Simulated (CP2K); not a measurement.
**AlSiH4O2F (SMILES [OH][Al]([F])[O][SiH3]) at AM1**

Aim: the vertical ionisation energy of AlSiH4O2F at AM1, from 2 runs. 

The calculation is run with CP2K 2026.2.

1 further run of the same task is left out (set aside as unsound or not needed).

## (1) Starting point

AlSiH4O2F: 9 atoms, total charge 0, spin state singlet. SMILES: `[OH][Al]([F])[O][SiH3]`. The coordinates come from a PBE0-D4/def2-TZVP relaxation. This is one conformer, not always the lowest.

Bond lengths: O1–Al2 1.679 Å, Al2–F3 1.638 Å, Al2–O4 1.669 Å, O4–Si5 1.627 Å, O1–H6 0.955 Å, Si5–H7 1.486 Å, Si5–H8 1.486 Å, Si5–H9 1.486 Å. Some angles: O1–Al2–F3 117.2°, O1–Al2–O4 123.0°, F3–Al2–O4 119.8°, Al2–O4–Si5 167.2°, Al2–O1–H6 123.0°, O4–Si5–H7 110.3°, O4–Si5–H8 110.0°, O4–Si5–H9 109.4°, H7–Si5–H8 109.1°, H7–Si5–H9 108.9°.

## (2) Energy and forces at AM1

File molecule.xyz:

```xyz
9

O      2.156000     0.918300     1.557400
Al     1.515000    -0.063600     0.355100
F      2.548000    -1.072800    -0.418100
O     -0.099300    -0.046600    -0.068400
Si    -1.569900    -0.278200    -0.725000
H      1.628800     1.537000     2.059500
H     -1.489900    -0.208300    -2.207600
H     -2.100900    -1.608600    -0.328200
H     -2.499100     0.776500    -0.241700
```

File qs.inp:

```
&GLOBAL
  PROJECT qs
  RUN_TYPE ENERGY_FORCE
  PRINT_LEVEL MEDIUM
&END

&FORCE_EVAL
  METHOD QUICKSTEP
  &DFT
    CHARGE 0
    MULTIPLICITY 1
    &QS
      METHOD AM1
      EPS_DEFAULT 1.0E-10
      &SE
        &COULOMB
          CUTOFF [angstrom] 50
          RC_RANGE [angstrom] 0
        &END
        &EXCHANGE
          CUTOFF [angstrom] 50
          RC_RANGE [angstrom] 0
        &END
      &END
    &END
    &POISSON
      PERIODIC NONE
      POISSON_SOLVER ANALYTIC
    &END
    &SCF
      SCF_GUESS ATOMIC
      EPS_SCF 1.0E-06
      MAX_SCF 30
      &OT ON
        MINIMIZER DIIS
        PRECONDITIONER FULL_SINGLE_INVERSE
      &END
      &OUTER_SCF
        EPS_SCF 1.0E-06
        MAX_SCF 8
      &END
    &END
    &PRINT
      &MOMENTS
        PERIODIC F
        REFERENCE COM
        MAX_MOMENT 1
      &END
      &MO_CUBES
        NLUMO 1
        NHOMO -1
        WRITE_CUBE F
      &END
      &HIRSHFELD OFF
      &END
    &END
  &END
  &SUBSYS
    &CELL
      ABC [angstrom] 17 15.1 16.3
      PERIODIC NONE
    &END
    &TOPOLOGY
      COORD_FILE_NAME molecule.xyz
      COORD_FILE_FORMAT XYZ
      &CENTER_COORDINATES
      &END
    &END
  &END
  &PRINT
    &FORCES ON
    &END
  &END
&END
```

On the command line:

```sh
OMP_NUM_THREADS=1 cp2k.psmp qs.inp > qs.out
```

Standard output:

```text
CP2K| version string:                                       CP2K version 2026.2
[...]
 GLOBAL| Method name                                                        CP2K
[...]
 GLOBAL| Run type                                                   ENERGY_FORCE
[...]
                             - Atoms:                                          9
[...]
                             - Spherical basis functions:                     24
[...]
 Number of electrons:                                                         30
[...]
     1 OT DIIS     0.80E-01    0.0     0.31922077       -43.5423591139 -4.35E+01
[...]
    13 OT DIIS     0.80E-01    0.0     0.00000066       -48.4639693409 -1.41E-10
  *** SCF run converged in    13 steps ***
  Core-core repulsion energy [eV]:                           1865.81374387302344
  Core Hamiltonian energy [eV]:                             -2210.84294852976063
  Two-electron integral energy [eV]:                        -1947.48493657937979
  Electronic energy [eV]:                                   -3184.58541681945053
  Total energy [eV]:                                        -1318.77167294642709
  Atomic reference energy [eV]:                              1308.66715360299463
  Heat of formation [kcal/mol]:                              -233.01577009936824
[...]
 SE_DIPOLE| Moment [Debye]          1.69898307      -1.03715963      -0.61583208
 SE_DIPOLE| Derivative [a.u.]       0.00000000       0.00000000       0.00000000
 *** WARNING in qs_scf_post_se.F:140 :: Printing of MO cube files not ***
 *** implemented for Semi-Empirical method.                           ***
 ENERGY| Total FORCE_EVAL ( QS ) energy [hartree]            -48.463969340872069
 FORCES| Atomic forces [hartree/bohr]
 FORCES|   Atom     x               y               z               |f|
 FORCES|      1  1.40067969E-02  1.51651508E-02  1.96965622E-02   2.85329059E-02
 FORCES|      2  2.89788266E-02 -4.58350666E-02 -4.00538451E-02   6.74161422E-02
 FORCES|      3 -3.62859762E-02  3.50555494E-02  2.67753719E-02   5.71181596E-02
 FORCES|      4  5.66044353E-02  1.14044622E-02  2.78618907E-02   6.41124700E-02
 FORCES|      5 -6.55330577E-02 -1.15187251E-02 -3.04819765E-02   7.31875233E-02
 FORCES|      6 -3.65314201E-03 -5.33569157E-03 -6.57100159E-03   9.21917095E-03
 FORCES|      7 -2.07625387E-03 -6.48448316E-04  9.61026248E-03   9.85334766E-03
 FORCES|      8  2.28151361E-03  8.97141808E-03 -3.28170660E-03   9.82146857E-03
 FORCES|      9  5.67685738E-03 -7.25864888E-03 -3.55555754E-03   9.87707866E-03
 FORCES| Sum    -1.16573418E-15  2.42861287E-16 -3.40005801E-16
 FORCES| Total atomic force                                       1.23835444E-15
[...]
```

Wall time 2 s (1 thread of Intel Xeon Platinum 8259CL at 2.50GHz (Skylake/Cascade Lake), shared host); peak memory 0.19 GiB.

## (3) The doublet cation

molecule.xyz is that of step 2.

File qs.inp:

```
&GLOBAL
  PROJECT_NAME qs
  RUN_TYPE ENERGY_FORCE
  PRINT_LEVEL MEDIUM
&END GLOBAL
&FORCE_EVAL
  METHOD QUICKSTEP
  &DFT
    CHARGE 1
    MULTIPLICITY 2
    UKS T
    &QS
      METHOD AM1
      EPS_DEFAULT 1.0E-10
      &SE
        &COULOMB
          CUTOFF [angstrom] 50
          RC_RANGE [angstrom] 0
        &END COULOMB
        &EXCHANGE
          CUTOFF [angstrom] 50
          RC_RANGE [angstrom] 0
        &END EXCHANGE
      &END SE
    &END QS
    &POISSON
      PERIODIC NONE
      POISSON_SOLVER ANALYTIC
    &END POISSON
    &SCF
      SCF_GUESS ATOMIC
      EPS_SCF 1.0E-06
      MAX_SCF 80
      &DIAGONALIZATION
        ALGORITHM STANDARD
      &END DIAGONALIZATION
      &MIXING
        METHOD DIRECT_P_MIXING
        ALPHA 0.4
      &END MIXING
    &END SCF
    &PRINT
      &MOMENTS
        PERIODIC F
        REFERENCE COM
        MAX_MOMENT 1
      &END MOMENTS
      &MO ON
        ENERGIES T
        OCCUPATION_NUMBERS T
        NDIGITS 6
        &EACH
          QS_SCF 0
        &END EACH
        ADD_LAST NUMERIC
      &END MO
      &HIRSHFELD OFF
      &END HIRSHFELD
    &END PRINT
  &END DFT
  &SUBSYS
    &CELL
      ABC 17 15.1 16.3
      PERIODIC NONE
    &END CELL
    &TOPOLOGY
      COORD_FILE_NAME molecule.xyz
      COORD_FILE_FORMAT XYZ
      &CENTER_COORDINATES
      &END CENTER_COORDINATES
    &END TOPOLOGY
  &END SUBSYS
  &PRINT
    &FORCES ON
    &END FORCES
  &END PRINT
&END FORCE_EVAL
```

On the command line:

```sh
OMP_NUM_THREADS=1 cp2k.psmp -i qs.inp > qs.out 2>&1
```

Standard output:

```text
CP2K| version string:                                       CP2K version 2026.2
[...]
 GLOBAL| Method name                                                        CP2K
[...]
 GLOBAL| Run type                                                   ENERGY_FORCE
[...]
                             - Atoms:                                          9
[...]
                             - Spherical basis functions:                     24
[...]
 Number of electrons:                                                         15
[...]
     1 P_Mix/Diag. 0.40E+00    0.0     0.41254691       -42.3564787259 -4.24E+01
[...]
    77 DIIS/Diag.  0.44E-06    0.0     0.00000066       -48.0825041160 -1.97E-11
  *** SCF run converged in    77 steps ***
  Core-core repulsion energy [eV]:                           1865.81374387302344
  Core Hamiltonian energy [eV]:                             -2173.10996901124463
  Two-electron integral energy [eV]:                        -2002.19050229314598
  Electronic energy [eV]:                                   -3174.20522015781717
  Total energy [eV]:                                        -1308.39147628479418
  Atomic reference energy [eV]:                              1308.66715360299463
  Heat of formation [kcal/mol]:                                 6.35727048621663
[...]
 SE_DIPOLE| Moment [Debye]          8.56999070      -1.81727512       1.59730129
 SE_DIPOLE| Derivative [a.u.]       0.00000000       0.00000000       0.00000000
 ENERGY| Total FORCE_EVAL ( QS ) energy [hartree]            -48.082504115993501
 FORCES| Atomic forces [hartree/bohr]
 FORCES|   Atom     x               y               z               |f|
 FORCES|      1  2.07829907E-03  7.71080814E-03  8.24097706E-03   1.14756086E-02
 FORCES|      2  9.86660400E-02 -4.35416691E-02 -1.64452608E-02   1.09093130E-01
 FORCES|      3 -4.81496037E-02  3.98479425E-02  2.80015036E-02   6.84859625E-02
 FORCES|      4 -1.02988189E-03  7.69673620E-03  4.87258556E-04   7.78060575E-03
 FORCES|      5 -4.49765802E-02 -3.96391671E-02 -1.34696887E-02   6.14458204E-02
 FORCES|      6 -1.12516238E-03 -1.49195637E-03 -1.58959792E-03   2.45331322E-03
 FORCES|      7 -1.89222715E-03  1.00099430E-02 -2.18038044E-03   1.04179433E-02
 FORCES|      8  1.62574652E-03  1.01735453E-02  2.46555381E-04   1.03055745E-02
 FORCES|      9 -5.19663017E-03  9.23381738E-03 -3.29136682E-03   1.10951090E-02
 FORCES| Sum     1.11022302E-16  9.05525654E-16  2.48065457E-16
 FORCES| Total atomic force                                       9.45430660E-16
[...]
```

It took 1.7 s on 1 thread of Intel Xeon Platinum 8259CL at 2.50GHz (Skylake/Cascade Lake), shared host; peak memory 0.18 GiB.

## (4) Results

At AM1:

```
                                                    quantity            value
                             singlet AlSiH4O2F: total energy     -48.46397 Eh
                            singlet AlSiH4O2F: dipole moment           2.08 D
singlet AlSiH4O2F: heat of formation at this unrelaxed shape  -233.0 kcal/mol
                 singlet AlSiH4O2F: largest force on an atom       3.763 eV/Å
                                doublet cation: total energy     -48.08250 Eh
          doublet cation: HOMO energy (highest over α and β)        -16.52 eV
   doublet cation: heat of formation at this unrelaxed shape     6.4 kcal/mol
                    doublet cation: largest force on an atom       5.610 eV/Å
          vertical ionisation energy (to the doublet cation)        10.380 eV
```

**Reading.** The vertical ionisation energy comes to 10.38 eV (1002 kJ/mol). The largest force (singlet AlSiH4O2F) is 3.76 eV/Å: the shape isn't a stationary point for this species at this level.
